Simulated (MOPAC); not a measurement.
# CH3Cl2STa (SMILES [CH3][Ta](=[S])([Cl])[Cl]) at PM7

Aim: the vertical ionisation energy of CH3Cl2STa at PM7, from 2 runs. 

The calculation is run with MOPAC 23.2.5.

1 further run of the same task is left out (set aside as unsound or not needed).

## (1) The molecule

CH3Cl2STa: 8 atoms, total charge 0, spin state singlet. As SMILES, `[CH3][Ta](=[S])([Cl])[Cl]`. Geometry: optimised at PM7.

Bond lengths: C1–Ta2 2.034 Å, Ta2–S3 2.279 Å, Ta2–Cl4 2.358 Å, Ta2–Cl5 2.357 Å, C1–H6 1.127 Å, C1–H7 1.127 Å, C1–H8 1.131 Å. Some angles: C1–Ta2–S3 98.2°, C1–Ta2–Cl4 107.0°, C1–Ta2–Cl5 106.9°, S3–Ta2–Cl4 101.7°, S3–Ta2–Cl5 101.7°, Cl4–Ta2–Cl5 135.1°, Ta2–C1–H6 108.4°, Ta2–C1–H7 108.6°, Ta2–C1–H8 105.7°, H6–C1–H7 111.8°.

## (2) The harmonic vibrations at PM7

Input file mol.mop:

```
PM7 FORCE CHARGE=0 THERMO(298,398,100) AUX(PRECISION=6) THREADS=1
frequencies of CH3Cl2STa

C     -0.695012 1    -0.237381 1     0.756141 1
Ta     0.540221 1     0.320433 1    -0.761029 1
S      2.321022 1    -0.999513 1    -0.230324 1
Cl    -0.261174 1    -0.721272 1    -2.718428 1
Cl     1.358439 1     2.465948 1    -0.227127 1
H     -0.903320 1    -1.340711 1     0.657779 1
H     -0.196391 1     0.009449 1     1.736003 1
H     -1.639939 1     0.367812 1     0.618271 1
```

Command:

```sh
$ mopac mol.mop
```

mol.out:

```text
MOPAC v23.2.5
PM7 CALCULATION RESULTS
[...]
           Empirical Formula: C H3 Ta S Cl2  =     8 atoms
      MOLECULAR POINT GROUP   :   Cs
[...]
 DIPOLE           X         Y         Z       TOTAL
 POINT-CHG.    -4.751    -0.375     0.000     4.766
 HYBRID         0.088    -1.028     0.001     1.032
 SUM           -4.662    -1.404     0.001     4.869
          GRADIENT NORM =   0.03591
[...]
         ENERGY IS NOT MEANINGFULL. ZERO POINT ENERGY PRINTED
[...]
 FREQUENCY           -43.63         C 1 -- H 7         +33.7% (-99.9%)      2.1%
[...]
 FREQUENCY            70.88         C 1 -- Ta2         +24.3% (280.0%)     58.6%
[...]
 FREQUENCY          1216.45         C 1 -- H 8         +55.7% ( 64.5%)      0.0%
[...]
 FREQUENCY          2570.09         C 1 -- H 8         +68.5% ( 85.2%)     99.9%
[...]
 FREQUENCY          2576.03         C 1 -- H 6         +49.2% ( 72.2%)     98.3%
[...]
 FREQUENCY          2635.07         C 1 -- H 6         +35.2% ( 57.0%)     97.2%
[...]
   TEMP. (K)   PARTITION FUNCTION   H.O.F.    ENTHALPY  HEAT CAPACITY ENTROPY
                                   KCAL/MOL   CAL/MOLE    CAL/K/MOL  CAL/K/MOL
 298.00  VIB.     0.6363D+03                  3622.1696    19.8925    24.9836
         ROT.     0.6203D+06                   888.2803     2.9808    29.4862
         INT.     0.3947D+09                  4510.4499    22.8733    54.4698
         TRA.     0.4997D+28                  1480.4672     4.9680    42.9801
         TOT.                      -96.348    5990.9171    27.8413    97.4498
 298.00  VIB.     0.6363D+03                  3622.1696    19.8925    24.9836
         ROT.     0.6203D+06                   888.2803     2.9808    29.4862
[...]
           FORCE CONSTANT IN CARTESIAN COORDINATES (Millidynes/A)
    ATOM   CHEMICAL       X               Y               Z
   NUMBER   SYMBOL  FORCE CONSTANT  FORCE CONSTANT  FORCE CONSTANT
      1       C        3.526118        5.262056        5.177275
      2      Ta        2.884487        5.117675        5.343552
      3       S        0.399617        4.119400        0.272517
      4      Cl        0.241261        0.288414        2.022180
      5      Cl        0.240817        0.288563        2.022475
      6       H        0.794190        1.164543        2.668831
      7       H        0.795012        1.164216        2.668338
      8       H        0.753015        3.412210        0.497386
[...]
 * JOB ENDED NORMALLY *
[...]
```

It took 20 s on 1 thread of Arm Neoverse V2, shared host.

## (3) The doublet cation: a single-point energy at PM7

Input file input.mop:

```
PM7 1SCF CHARGE=1 DOUBLET DISP UHF AUX(PRECISION=6) T=10M THREADS=1
CH3Cl2STa, PM7

C     -0.695012 +1    -0.237381 +1     0.756141 +1
Ta     0.540221 +1     0.320433 +1    -0.761029 +1
S      2.321022 +1    -0.999513 +1    -0.230324 +1
Cl    -0.261174 +1    -0.721272 +1    -2.718428 +1
Cl     1.358439 +1     2.465948 +1    -0.227127 +1
H     -0.903320 +1    -1.340711 +1     0.657779 +1
H     -0.196391 +1     0.009449 +1     1.736003 +1
H     -1.639939 +1     0.367812 +1     0.618271 +1
```

Command:

```sh
$ mopac input.mop
```

input.out:

```text
MOPAC v23.2.5
PM7 CALCULATION RESULTS
[...]
           Empirical Formula: C H3 Ta S Cl2  =     8 atoms
      MOLECULAR POINT GROUP   :   Cs
[...]
     SCF FIELD WAS ACHIEVED
[...]
                              SUM =        111.23414 KCAL/MOL = FINAL HEAT OF FORMATION
          TOTAL ENERGY            =       -984.22921 EV
          ELECTRONIC ENERGY       =      -2723.11475 EV
          CORE-CORE REPULSION     =       1738.88554 EV
          COSMO AREA              =        159.24 SQUARE ANGSTROMS
          COSMO VOLUME            =        160.78 CUBIC ANGSTROMS
          IONIZATION POTENTIAL    =         14.158783 EV
          ALPHA SOMO LUMO (EV)    =        -14.473 -5.420
          BETA  SOMO LUMO (EV)    =        -14.159 -8.759
          NO. OF ALPHA ELECTRONS  =         16
          NO. OF BETA  ELECTRONS  =         15
          MOLECULAR WEIGHT        =        298.9486         POINT GROUP:  Cs
[...]
                             CARTESIAN COORDINATES
   1    C       -0.695012000    -0.237381000     0.756141000
   2   Ta        0.540221000     0.320433000    -0.761029000
   3    S        2.321022000    -0.999513000    -0.230324000
   4   Cl       -0.261174000    -0.721272000    -2.718428000
   5   Cl        1.358439000     2.465948000    -0.227127000
   6    H       -0.903320000    -1.340711000     0.657779000
   7    H       -0.196391000     0.009449000     1.736003000
   8    H       -1.639939000     0.367812000     0.618271000
           Empirical Formula: C H3 Ta S Cl2  =     8 atoms
      MOLECULAR POINT GROUP   :   Cs
[...]
              NET ATOMIC CHARGES AND DIPOLE CONTRIBUTIONS
  ATOM NO.   TYPE          CHARGE      No. of ELECS.   s-Pop       p-Pop       d-Pop
    1          C          -0.596173        4.5962     1.05863     3.53754
    2         Ta           0.720541        4.2795     0.89494     0.00535     3.37917
    3          S           0.264606        5.7354     1.90063     3.82662     0.00814
    4         Cl          -0.093978        7.0940     1.96724     5.12370     0.00303
    5         Cl          -0.093789        7.0938     1.96724     5.12352     0.00303
    6          H           0.264826        0.7352     0.73517
    7          H           0.264852        0.7351     0.73515
    8          H           0.269113        0.7309     0.73089
 DIPOLE           X         Y         Z       TOTAL
 POINT-CHG.    -0.416    -2.834     3.896     4.836
 HYBRID        -0.704     0.659    -0.386     1.039
 SUM           -1.120    -2.175     3.510     4.278
[...]
                    (S**2)  =    0.757329
[...]
 * JOB ENDED NORMALLY *
[...]
```

Wall time 1.4 s (1 thread of Arm Neoverse V2, shared host).

## (4) Outcome

At PM7:

| quantity | value |
| --- | --- |
| run 2, PM7: heat of formation | -96.3 kcal/mol |
| run 2, PM7: lowest harmonic wavenumber | 44i cm⁻¹ (imaginary) |
| run 2, PM7: highest harmonic wavenumber | 2635 cm⁻¹ |
| doublet cation: total energy | -36.16976 Eh |
| doublet cation: HOMO energy (over α and β) | -14.16 eV |
| doublet cation: LUMO energy (over α and β) | -8.76 eV |
| doublet cation: dispersion energy | -3.84 kJ/mol |
| doublet cation: heat of formation | 111.2 kcal/mol |
| doublet cation: ⟨S²⟩ | 0.757 |
| vertical ionisation energy (to the doublet cation) | 9.002 eV |

**Reading.** Removing an electron at fixed nuclei costs 9.00 eV (208 kcal/mol). 1 mode is imaginary (lowest 44i cm⁻¹): a first-order saddle point.
